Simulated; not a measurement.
# PH2 (SMILES [PH2]) at UCAM-B3LYP/cc-pVTZ

Aim: the electronic atomisation energy of PH2 at UCAM-B3LYP/cc-pVTZ, from 3 runs. 

The calculation is run with an electronic-structure code.

28 further runs of the same task are left out: 28 set aside as unsound or not needed.

### Step 1. The molecule

The species is PH2 (3 atoms), meant as a doublet with charge 0. SMILES: `[PH2]`. The coordinates come from a PBE0-D4/def2-TZVP relaxation.

Bond lengths: P1–H2 1.424 Å, P1–H3 1.424 Å. Angles: H2–P1–H3 91.5°.

### Step 2. The energy at UCAM-B3LYP/cc-pVTZ

The input, molecule.yaml:

```yaml
basis:
  gaussian:
    orbitals: cc-pVTZ
crystal:
  periodic: [false, false, false]
  atoms:
    - {symbol: P, position_ang: [0.525730, -0.309370, 0.258210]}
    - {symbol: H, position_ang: [0.114640, 1.051490, 0.176750]}
    - {symbol: H, position_ang: [-0.640370, -0.742120, -0.434970]}
magnetization:
  spin_polarized: true
  initial_magnetization: 1
hamiltonian:
  xc: {name: CAM-B3LYP}
accuracy: high
output: {orbitals: {seedname: orbitals}}
```

Command:

```sh
dft run molecule.yaml --threads 1 --pin off --max-ram 3480MiB --events-out events.jsonl --progress --plain --runs-dir runs
```

Standard output:

```text
Warning: RAYON_NUM_THREADS=1 ignored (pool sized by the plan → 1); use --threads N
Functional definition: CAM-B3LYP
  name "CAM-B3LYP"
  parameter alpha = 0.19
  parameter beta = 0.46
  parameter omega = 0.33/bohr
  parameter ac = 0.81
  exchange = (1 - alpha - beta)*b88_x + beta*b88_x_sr(omega) + alpha*exact_x + beta*exact_x_lr(omega)
  correlation = (1 - ac)*vwn5_c + ac*lyp_c
954 factors; integrals over basis functions are off by at most 3.7e-9 eV
227 factors; integrals over basis functions are off by at most 2.4e-9 eV
mean field evaluation 1: about -9320.3697 eV, gradient 4.5e0 eV
mean field evaluation 2: about -9320.5100 eV, gradient 1.7e0 eV
mean field evaluation 4: about -9320.5260 eV, gradient 5.3e-1 eV
mean field evaluation 8: about -9320.5463 eV, gradient 3.8e-2 eV
mean field evaluation 16: about -9320.5464 eV, gradient 5.4e-6 eV
mean field -9320.54635262 eV, -342.5237607655 hartree, gradient 1.9e-8 eV, S^2 0.755326; 0 other end points of the search recorded, 0 dependent functions left out
reference -9320.54636653 eV, -342.5237612769 hartree; 9, 8 occupied and 53, 54 virtual orbitals, 954 factors
Total energy: -9320.54636653 eV, -342.5237612769 hartree
```

It took 3.6 s on 1 thread of Arm Neoverse V1, shared host; peak memory 0.15 GiB.

### Step 3. The H atom, same level

The input, in.yaml:

```yaml
basis:
  gaussian: {orbitals: cc-pVTZ}
crystal:
  periodic: [false, false, false]
  atoms:
    - {symbol: H, position_ang: [0.000000, 0.000000, 0.000000]}
magnetization: {spin_polarized: true, initial_magnetization: 1}
hamiltonian: {xc: {name: CAM-B3LYP}}
accuracy: high
```

Run the same way, it converges to -0.49881 Eh (log not shown).

### Step 4. The P atom, same level

The input, in.yaml:

```yaml
crystal:
  periodic: [false, false, false]
  atoms:
    - {symbol: P, position_ang: [0.000000, 0.000000, 0.000000]}
basis:
  gaussian: {orbitals: cc-pVTZ}
magnetization: {spin_polarized: true, initial_magnetization: 3}
accuracy: high
hamiltonian: {xc: {name: CAM-B3LYP}}
```

Command:

```sh
dft run in.yaml --threads 1 --pin off --max-ram 3480MiB --events-out events.jsonl --progress --plain --runs-dir runs
```

Standard output:

```text
Warning: RAYON_NUM_THREADS=1 ignored (pool sized by the plan → 1); use --threads N
Functional definition: CAM-B3LYP
  name "CAM-B3LYP"
  parameter alpha = 0.19
  parameter beta = 0.46
  parameter omega = 0.33/bohr
  parameter ac = 0.81
  exchange = (1 - alpha - beta)*b88_x + beta*b88_x_sr(omega) + alpha*exact_x + beta*exact_x_lr(omega)
  correlation = (1 - ac)*vwn5_c + ac*lyp_c
333 factors; integrals over basis functions are off by at most 3.8e-9 eV
136 factors; integrals over basis functions are off by at most 8.0e-10 eV
mean field evaluation 1: about -9286.5570 eV, gradient 2.2e0 eV
mean field evaluation 2: about -9286.5847 eV, gradient 7.7e-1 eV
mean field evaluation 4: about -9286.5873 eV, gradient 1.3e-1 eV
mean field evaluation 8: about -9286.5874 eV, gradient 1.1e-4 eV
mean field -9286.58739914 eV, -341.2757922435 hartree, gradient 5.5e-9 eV, S^2 3.750200; 0 other end points of the search recorded, 0 dependent functions left out
reference -9286.58740911 eV, -341.2757926098 hartree; 9, 6 occupied and 25, 28 virtual orbitals, 333 factors
Total energy: -9286.58740911 eV, -341.2757926098 hartree
```

It took 0.85 s on 1 thread of Arm Neoverse V1, shared host.

### Step 5. Outcome

At UCAM-B3LYP/cc-pVTZ:

| quantity | value |
| --- | --- |
| molecule: total energy | -342.52376 Eh |
| molecule: HOMO energy (highest over α and β) | -8.43 eV |
| molecule: LUMO energy (lowest over α and β) | -2.01 eV |
| molecule: ⟨S²⟩ | 0.755 |
| H atom: total energy | -0.49881 Eh |
| H atom: ⟨S²⟩ | 0.750 |
| P atom: total energy | -341.27579 Eh |
| P atom: ⟨S²⟩ | 3.750 |
| electronic atomisation energy | 6.812 eV |

**Reading.** Taking the molecule apart into free atoms costs 6.81 eV (157 kcal/mol), before zero-point energy and without spin-orbit coupling.
